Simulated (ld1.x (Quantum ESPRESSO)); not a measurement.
# Ni: generating and testing a TM potential

Aim: build the potential from the settings below, then test how well it stands in for the atom: other configurations, scattering, ghost states and the plane-wave cutoff that it needs.

Program: ld1.x (Quantum ESPRESSO) 7.5. Reference atom: PBEsol, scalar-relativistic, spherical and spin-unpolarised. All values are calculated.

**1. The design**

Typed settings, in words:

```
element                 : nickel (Ni, Z = 28)
type                    : norm-conserving Troullier–Martins (Kleinman–Bylander form)
frozen core             : [Ar]
valence charge          : 10
reference configuration : 3d8 4s2 4p0
partial waves           : 4p (bound, empty): rc 2.70 bohr; 3d (bound): rc 1.45 bohr; 4s (bound): rc 1.70 bohr
local potential         : the s channel
core correction         : a·sin(br)/r model core inside 1.50 bohr
```

An earlier all-electron run gives the scale for the radii.

All-electron outer shells of the reference configuration (PBEsol, scalar-relativistic, ld1.x):

```json
{"shell": "3s", "level (eV)": "-110.78", "outermost node (bohr)": "0.30", "outermost maximum (bohr)": "0.64"}
{"shell": "3p", "level (eV)": "-71.25", "outermost node (bohr)": "0.27", "outermost maximum (bohr)": "0.65"}
{"shell": "3d", "level (eV)": "-8.90", "outermost node (bohr)": "–", "outermost maximum (bohr)": "0.63"}
{"shell": "4s", "level (eV)": "-5.66", "outermost node (bohr)": "0.92", "outermost maximum (bohr)": "2.24"}
{"shell": "4p", "level (eV)": "-1.19", "outermost node (bohr)": "1.00", "outermost maximum (bohr)": "3.14"}
```

**2. Generation**

Ni.in reads:

```
 &input
   title='Ni', zed=28., rel=1, dft='PBESOL', iswitch=3,
   config='[Ar] 3d8 4s2 4p0',
   nld=3, rlderiv=2.95, eminld=-3.0, emaxld=5.0, deld=0.02
 /
 &inputp
   pseudotype=2, tm=.true., lloc=0,
   nlcc=.true., rcore=1.50,
   file_pseudopw='Ni.UPF', file_wfcaegen='ae.wfc', file_wfcncgen='nc.wfc', file_beta='beta', file_chi='chi'
 /
3
4P  2  1   0.00   0.00  2.70  2.70  0.0
3D  3  2   8.00   0.00  1.45  1.45  0.0
4S  1  0   2.00   0.00  1.70  1.70  0.0
 &test
   configts(1)='3d8 4s2 4p0'
 /
```

Started as:

```bash
$ ld1.x < Ni.in > Ni.out
```

The output, Ni.out (without the banner and most projector matrices):

```text
     Program LD1 v.7.5
     --------------------------- All-electron run ----------------------------

     Ni
     scalar relativistic calculation

     atomic number is 28.00
     dft =PBESOL   lsd =0 sic =0 latt =0  beta=0.20 tr2=1.0E-14
     Exchange-correlation= PBESOL
                           (   1   4  10   8   0   0   0)
     mesh =1195 r(mesh) =  98.77016 a.u. xmin = -7.00 dx = 0.01250
     1 Ry =  13.60569312 eV, c = 137.03599908

     n l     nl                  e(Ry)          e(Ha)          e(eV)
     1 0     1S 1( 2.00)      -603.0081      -301.5041     -8204.3437
     2 0     2S 1( 2.00)       -72.0919       -36.0459      -980.8602
     2 1     2P 1( 6.00)       -62.0452       -31.0226      -844.1684
     3 0     3S 1( 2.00)        -8.1420        -4.0710      -110.7772
     3 1     3P 1( 6.00)        -5.2371        -2.6186       -71.2545
     3 2     3D 1( 8.00)        -0.6542        -0.3271        -8.9004
     4 0     4S 1( 2.00)        -0.4162        -0.2081        -5.6621
     4 1     4P 1( 0.00)        -0.0876        -0.0438        -1.1922

     final scf error:  5.1E-15 reached in  39 iterations

     Etot =   -3038.473244 Ry,   -1519.236622 Ha,  -41340.534517 eV

     Ekin =    3080.334450 Ry,    1540.167225 Ha,   41910.085242 eV
     Encl =   -7295.645835 Ry,   -3647.822917 Ha,  -99262.318363 eV
     Eh   =    1300.641018 Ry,     650.320509 Ha,   17696.122551 eV
     Exc  =    -123.802877 Ry,     -61.901438 Ha,   -1684.423945 eV

     normalization and overlap integrals

     s(1S/1S) =  1.000000  <r> =   0.0541  <r2> =    0.0039  r(max) =   0.0353
     s(2S/2S) =  1.000000  <r> =   0.2451  <r2> =    0.0709  r(max) =   0.2055
     s(2P/2P) =  1.000000  <r> =   0.2154  <r2> =    0.0570  r(max) =   0.1641
     s(3S/3S) =  1.000000  <r> =   0.7406  <r2> =    0.6339  r(max) =   0.6410
     s(3P/3P) =  1.000000  <r> =   0.7790  <r2> =    0.7171  r(max) =   0.6491
     s(3D/3D) =  1.000000  <r> =   1.0113  <r2> =    1.3894  r(max) =   0.6252
     s(4S/4S) =  1.000000  <r> =   2.7945  <r2> =    9.1358  r(max) =   2.2374
     s(4P/4P) =  1.000000  <r> =   4.3319  <r2> =   22.9842  r(max) =   3.1355

     ------------------------ End of All-electron run ------------------------

     --------------------- Generating NC pseudopotential ---------------------

      Generating local pot.: lloc=0, matching radius rcloc =   1.7000

      Computing core charge for nlcc:

       r > 1.52 : true rho core
       r < 1.52 : rho core = a sin(br)/r    a=   1.49  b=   1.82

      Integrated core pseudo-charge :   1.52

      Wfc   4P  rcut= 2.699  Using Troullier-Martins method

      Wfc   3D  rcut= 1.445  Using Troullier-Martins method

     ------------------- End of pseudopotential generation -------------------

     [... the all-electron block is printed once more ...]


     Computing logarithmic derivative in   2.96408
     Computing logarithmic derivative in   2.96408
     Computing the partial wave expansion
       no projector for channel:   0
     R is outside the sphere for l=    1 j= 0.00
     R is outside the sphere for l=    2 j= 0.00

     ---------------------- Testing the pseudopotential ----------------------

     Ni
     scalar relativistic calculation

     atomic number is 28.00   valence charge is 10.00
     dft =PBESOL   lsd =0 sic =0 latt =0  beta=0.20 tr2=1.0E-14
     mesh =1195 r(mesh) =  98.77016 xmin = -7.00 dx = 0.01250

     n l     nl             e AE (Ry)        e PS (Ry)    De AE-PS (Ry)
     3 2     3D   1( 8.00)       -0.65417       -0.65417        0.00000
     1 0     4S   1( 2.00)       -0.41616       -0.41616       -0.00000
     2 1     4P   1( 0.00)       -0.08762       -0.08762       -0.00000

     eps = 5.4E-15  iter = 10

     Etot =   -3038.473244 Ry,   -1519.236622 Ha,  -41340.534517 eV
     Etotps =   -75.790071 Ry,     -37.895035 Ha,   -1031.176442 eV

     Ekin =     108.588016 Ry,      54.294008 Ha,    1477.415217 eV
     Encl =    -120.501403 Ry,     -60.250702 Ha,   -1639.505115 eV
     Ehrt =      71.609125 Ry,      35.804562 Ha,     974.291775 eV
     Ecxc =     -14.728576 Ry,      -7.364288 Ha,    -200.392483 eV
     (Ecc =      -1.177669 Ry,      -0.588834 Ha,     -16.023001 eV)
     Epseu=    -120.757232 Ry,     -60.378616 Ha,   -1642.985836 eV

     ---------------------- End of pseudopotential test ----------------------
```

It took 1.1 s on 1 thread of Neoverse-V2, shared host. This counts the later configuration tests of the new file too.

All-electron and pseudo partial waves u(r) = r·R(r), from the program's wave files:

```csv
r (bohr),4s AE,4s PS,3d AE,3d PS
0.135,0.1510,0.0240,0.1770,0.0365
0.270,0.0423,0.0487,0.5576,0.2450
0.405,-0.1874,0.0749,0.8364,0.6112
0.540,-0.2760,0.1034,0.9622,0.9470
0.675,-0.2309,0.1357,0.9770,1.0922
0.810,-0.1137,0.1732,0.9308,1.0508
0.945,0.0280,0.2181,0.8574,0.9248
1.080,0.1671,0.2723,0.7753,0.7977
1.215,0.2906,0.3364,0.6940,0.6973
1.350,0.3939,0.4075,0.6178,0.6179
1.485,0.4764,0.4784,0.5484,0.5484
1.620,0.5396,0.5397,0.4862,0.4862
1.755,0.5858,0.5858,0.4310,0.4310
1.890,0.6173,0.6173,0.3822,0.3822
2.025,0.6365,0.6365,0.3391,0.3391
2.160,0.6454,0.6454,0.3010,0.3010
2.295,0.6459,0.6459,0.2674,0.2674
2.430,0.6395,0.6395,0.2378,0.2378
2.565,0.6277,0.6277,0.2115,0.2115
2.700,0.6116,0.6116,0.1882,0.1882
2.835,0.5922,0.5922,0.1675,0.1675
2.970,0.5702,0.5702,0.1492,0.1492
3.105,0.5466,0.5466,0.1329,0.1329
3.240,0.5217,0.5217,0.1184,0.1184
3.375,0.4962,0.4962,0.1055,0.1055
3.510,0.4704,0.4704,0.0940,0.0940
```

**3. Transferability test**

Ni.test.in reads:

```
 &input
   title='Ni', zed=28., rel=1, dft='PBESOL', iswitch=2,
   config='[Ar] 3d8 4s2 4p0'
 /
 &test
   file_pseudo='Ni.UPF', nconf=8,
   configts(1)='3d8 4s2 4p0',
   configts(2)='3d8 4s1 4p0',
   configts(3)='3d8 4s0 4p0',
   configts(4)='3d7 4s0 4p0',
   configts(5)='3d8 4s1.5 4p0',
   configts(6)='3d9 4s0 4p0',
   configts(7)='3d8.5 4s1.5 4p0',
   configts(8)='3d8 4s1 4p1'
 /
```

Started as:

```bash
$ ld1.x < Ni.test.in > Ni.test.out
```

Ni.test.out, the pseudopotential blocks:

```text
     ---------------------- Testing the pseudopotential ----------------------

     Ni
     scalar relativistic calculation

     atomic number is 28.00   valence charge is 10.00
     dft =PBESOL   lsd =0 sic =0 latt =0  beta=0.20 tr2=1.0E-14
     mesh =1195 r(mesh) =  98.77016 xmin = -7.00 dx = 0.01250

     n l     nl             e AE (Ry)        e PS (Ry)    De AE-PS (Ry)
     3 2     3D   1( 8.00)       -0.65417       -0.65418        0.00000
     1 0     4S   1( 2.00)       -0.41616       -0.41616       -0.00000
     2 1     4P   1( 0.00)       -0.08762       -0.08762       -0.00000

     eps = 3.9E-15  iter = 10

     Etot =   -3038.473244 Ry,   -1519.236622 Ha,  -41340.534517 eV
     Etotps =   -75.790071 Ry,     -37.895036 Ha,   -1031.176451 eV

     Ekin =     108.588015 Ry,      54.294007 Ha,    1477.415204 eV
     Encl =    -120.501403 Ry,     -60.250702 Ha,   -1639.505115 eV
     Ehrt =      71.609125 Ry,      35.804562 Ha,     974.291774 eV
     Ecxc =     -14.728576 Ry,      -7.364288 Ha,    -200.392483 eV
     (Ecc =      -1.177669 Ry,      -0.588834 Ha,     -16.023001 eV)
     Epseu=    -120.757231 Ry,     -60.378616 Ha,   -1642.985831 eV

     ---------------------- End of pseudopotential test ----------------------

     ---------------------- Testing the pseudopotential ----------------------

     Ni
     [...]
     n l     nl             e AE (Ry)        e PS (Ry)    De AE-PS (Ry)
     3 2     3D   1( 8.00)       -1.31961       -1.31608       -0.00354
     1 0     4S   1( 1.00)       -0.96845       -0.96936        0.00091
     2 1     4P   1( 0.00)       -0.55314       -0.55388        0.00074

     eps = 9.3E-16  iter =  9

     Etot =   -3037.787020 Ry,   -1518.893510 Ha,  -41331.197968 eV
     Etotps =   -75.103435 Ry,     -37.551718 Ha,   -1021.834294 eV
     dEtot_ae =       0.686224 Ry
     dEtot_ps =       0.686636 Ry,   Delta E=      -0.000412 Ry

     [...]
     ---------------------- End of pseudopotential test ----------------------

     ---------------------- Testing the pseudopotential ----------------------

     Ni
     [...]
     n l     nl             e AE (Ry)        e PS (Ry)    De AE-PS (Ry)
     3 2     3D   1( 8.00)       -2.08291       -2.07793       -0.00498
     1 0     4S   1( 0.00)       -1.57641       -1.58056        0.00415
     2 1     4P   1( 0.00)       -1.08772       -1.09138        0.00365

     eps = 8.6E-15  iter =  9

     Etot =   -3036.518386 Ry,   -1518.259193 Ha,  -41313.937317 eV
     Etotps =   -73.832435 Ry,     -36.916218 Ha,   -1004.541458 eV
     dEtot_ae =       1.954858 Ry
     dEtot_ps =       1.957636 Ry,   Delta E=      -0.002778 Ry

     [...]
     ---------------------- End of pseudopotential test ----------------------

     ---------------------- Testing the pseudopotential ----------------------

     Ni
     [...]
     n l     nl             e AE (Ry)        e PS (Ry)    De AE-PS (Ry)
     3 2     3D   1( 7.00)       -3.45662       -3.52151        0.06490  !
     1 0     4S   1( 0.00)       -2.43992       -2.45492        0.01500  !
     2 1     4P   1( 0.00)       -1.84973       -1.85184        0.00210

     eps = 4.3E-15  iter =  7

     Etot =   -3033.766837 Ry,   -1516.883419 Ha,  -41276.500594 eV
     Etotps =   -71.053208 Ry,     -35.526604 Ha,    -966.728145 eV
     dEtot_ae =       4.706407 Ry
     dEtot_ps =       4.736863 Ry,   Delta E=      -0.030457 Ry

     [...]
     ---------------------- End of pseudopotential test ----------------------

     ---------------------- Testing the pseudopotential ----------------------

     Ni
     [...]
     n l     nl             e AE (Ry)        e PS (Ry)    De AE-PS (Ry)
     3 2     3D   1( 8.00)       -0.97270       -0.97091       -0.00179
     1 0     4S   1( 1.50)       -0.68330       -0.68359        0.00029
     2 1     4P   1( 0.00)       -0.30815       -0.30835        0.00020

     eps = 3.6E-15  iter =  9

     Etot =   -3038.199279 Ry,   -1519.099640 Ha,  -41336.807037 eV
     Etotps =   -75.516018 Ry,     -37.758009 Ha,   -1027.447773 eV
     dEtot_ae =       0.273965 Ry
     dEtot_ps =       0.274053 Ry,   Delta E=      -0.000088 Ry

     [...]
     ---------------------- End of pseudopotential test ----------------------

     ---------------------- Testing the pseudopotential ----------------------

     Ni
     [...]
     n l     nl             e AE (Ry)        e PS (Ry)    De AE-PS (Ry)
     3 2     3D   1( 9.00)       -0.95142       -0.92055       -0.03087  !
     1 0     4S   1( 0.00)       -0.83906       -0.84896        0.00991  !
     2 1     4P   1( 0.00)       -0.46406       -0.47293        0.00886  !

     eps = 1.3E-15  iter = 16

     Etot =   -3038.012846 Ry,   -1519.006423 Ha,  -41334.270486 eV
     Etotps =   -75.304498 Ry,     -37.652249 Ha,   -1024.569897 eV
     dEtot_ae =       0.460398 Ry
     dEtot_ps =       0.485573 Ry,   Delta E=      -0.025175 Ry

     [...]
     ---------------------- End of pseudopotential test ----------------------

     ---------------------- Testing the pseudopotential ----------------------

     Ni
     [...]
     n l     nl             e AE (Ry)        e PS (Ry)    De AE-PS (Ry)
     3 2     3D   1( 8.50)       -0.48586       -0.47062       -0.01525  !
     1 0     4S   1( 1.50)       -0.37127       -0.37385        0.00258
     2 1     4P   1( 0.00)       -0.06830       -0.06974        0.00144

     eps = 2.6E-15  iter = 15

     Etot =   -3038.560536 Ry,   -1519.280268 Ha,  -41341.722182 eV
     Etotps =   -75.872592 Ry,     -37.936296 Ha,   -1032.299205 eV
     dEtot_ae =      -0.087292 Ry
     dEtot_ps =      -0.082521 Ry,   Delta E=      -0.004771 Ry

     [...]
     ---------------------- End of pseudopotential test ----------------------

     ---------------------- Testing the pseudopotential ----------------------

     Ni
     [...]
     n l     nl             e AE (Ry)        e PS (Ry)    De AE-PS (Ry)
     3 2     3D   1( 8.00)       -0.79571       -0.79537       -0.00034
     1 0     4S   1( 1.00)       -0.50666       -0.50683        0.00017
     2 1     4P   1( 1.00)       -0.15516       -0.15519        0.00002

     eps = 8.3E-15  iter = 17

     Etot =   -3038.132919 Ry,   -1519.066460 Ha,  -41335.904168 eV
     Etotps =   -75.449642 Ry,     -37.724821 Ha,   -1026.544672 eV
     dEtot_ae =       0.340324 Ry
     dEtot_ps =       0.340429 Ry,   Delta E=      -0.000105 Ry

     [...]
     ---------------------- End of pseudopotential test ----------------------
```

Excitation and ionisation energies from 3d8 4s2 4p0, with the error of the potential.

| valence configuration | charge | ΔE all-electron (eV) | error AE − PS (meV) |
| --- | --- | --- | --- |
| 3d8 4s1 4p0 | +1 | 9.337 | -5.6 |
| 3d8 4s0 4p0 | +2 | 26.597 | -38 |
| 3d7 4s0 4p0 | +3 | 64.034 | -414 |
| 3d8 4s1.5 4p0 | +0.5 | 3.727 | -1.2 |
| 3d9 4s0 4p0 | +1 | 6.264 | -343 |
| 3d8.5 4s1.5 4p0 | 0 | -1.188 | -65 |
| 3d8 4s1 4p1 | 0 | 4.630 | -1.4 |

**4. Does it scatter like the atom?**

Taken from the files of the generation run. The phase is arctan(r·u′/u) with u = r·R, unwrapped, with energies in Ry. A pole is an energy at which the radial function vanishes at the test radius. The pseudo phase is shifted by a multiple of π to meet the all-electron one at the reference energy. Levels narrower than the energy grid can be missing from the poles. The last column is the largest difference on the grid between −1 and +1 Ry.

| channel | radius (bohr) | reference (Ry) | poles AE | poles PS | window around the reference with phases within 0.05 rad (Ry) | largest difference near zero (rad) |
| --- | --- | --- | --- | --- | --- | --- |
| s | 2.96 | -0.42 | 0.52 | 0.51, 4.98 | below 1.9 | 0.006 |
| p | 2.96 | -0.09 | 1.38 | 1.38 | below 3.7 | 0.001 |
| d | 2.96 | -0.65 | -0.61, 2.97 | -0.61, 3.56 | below 0.5 | 0.155 |

Phases (rad) along the scan:

```csv
E (Ry),d AE,d PS,s AE,s PS
-3.00,1.382,1.382,1.348,1.348
-2.52,1.365,1.366,1.319,1.319
-2.04,1.344,1.344,1.274,1.274
-1.56,1.312,1.313,1.194,1.193
-1.08,1.248,1.250,0.993,0.992
-0.60,-1.606,-1.605,0.019,0.018
-0.12,-1.918,-1.909,-1.263,-1.264
0.36,-2.102,-2.070,-1.527,-1.529
0.84,-2.603,-2.448,-1.639,-1.645
1.32,-3.848,-3.512,-1.725,-1.738
1.80,-4.402,-4.259,-1.824,-1.858
2.28,-4.587,-4.501,-1.996,-2.126
2.76,-4.681,-4.612,-2.487,-3.214
3.24,-4.748,-4.679,-3.757,-4.259
3.72,-4.810,-4.727,-4.318,-4.511
4.20,-4.883,-4.769,-4.497,-4.616
4.68,-5.006,-4.811,-4.583,-4.680
```

**5. Plane-wave convergence, by spherical Bessel functions**

This step uses the generator's waves and projectors in a separate script. Basis: spherical Bessel functions vanishing at 20 bohr, q² up to the cutoff; potential fixed at the reference.

All-electron valence levels (Ry): 4p -0.0876, 3d -0.6542, 4s -0.4162. The lowest levels of each channel (Ry) by cutoff; the last column sums, over occupied levels, occupation times the distance from the level at 400 Ry. A positive value at high cutoff is not a bound level.

```csv
cutoff (Ry),p #1,d #1,s #1,f #1,Σ f·Δε (mRy)
8,-0.0869,0.0641,-0.4086,0.1135,5761.7
18,-0.0876,0.0641,-0.4127,0.1135,5753.3
30,-0.0876,0.0640,-0.4155,0.1135,5746.9
50,-0.0876,0.0608,-0.4160,0.1135,5719.9
80,-0.0876,-0.5339,-0.4161,0.1135,962.3
120,-0.0876,-0.6527,-0.4162,0.1135,11.7
140,-0.0876,-0.6538,-0.4162,0.1135,3.1
180,-0.0876,-0.6539,-0.4162,0.1135,2.2
230,-0.0876,-0.6541,-0.4162,0.1135,0.4
300,-0.0876,-0.6542,-0.4162,0.1135,0.0
400,-0.0876,-0.6542,-0.4162,0.1135,0.0
```

The sum stays within 10 mRy from 140 Ry and within 1 mRy from 230 Ry. The sum leaves out empty levels, which can need more. Ghost test: no level below the all-electron spectrum of its channel (p, d, s, f tested).

**6. Summary of results**

```
                                                quantity                      value
               cutoffs for 10 and 1 mRy, occupied levels          140 Ry and 230 Ry
                                            bound ghosts                 none found
                            largest test error (AE − PS)  -414 meV, for 3d7 4s0 4p0
largest phase difference near zero energy, channels read                  0.155 rad
```

**Reading.** The worst unpolarised test, 3d7 4s0 4p0, is off by 414 meV on 64.0 eV; by total energies transferability rates as poor. That test lies far up in energy; among those under 40 eV, nearer to bonding, the largest error is 343 meV. It counts as very hard, with 140 Ry needed at the looser tolerance. The slowest occupied level is 3d: taken alone it needs 140 Ry to come within 1 mRy, against 30 Ry for 4s. The Bessel-basis test finds no level below the valence levels. Near zero energy the largest phase difference among the channels read is 0.16 rad, in the d channel. All of this concerns the isolated atom, not yet a solid.
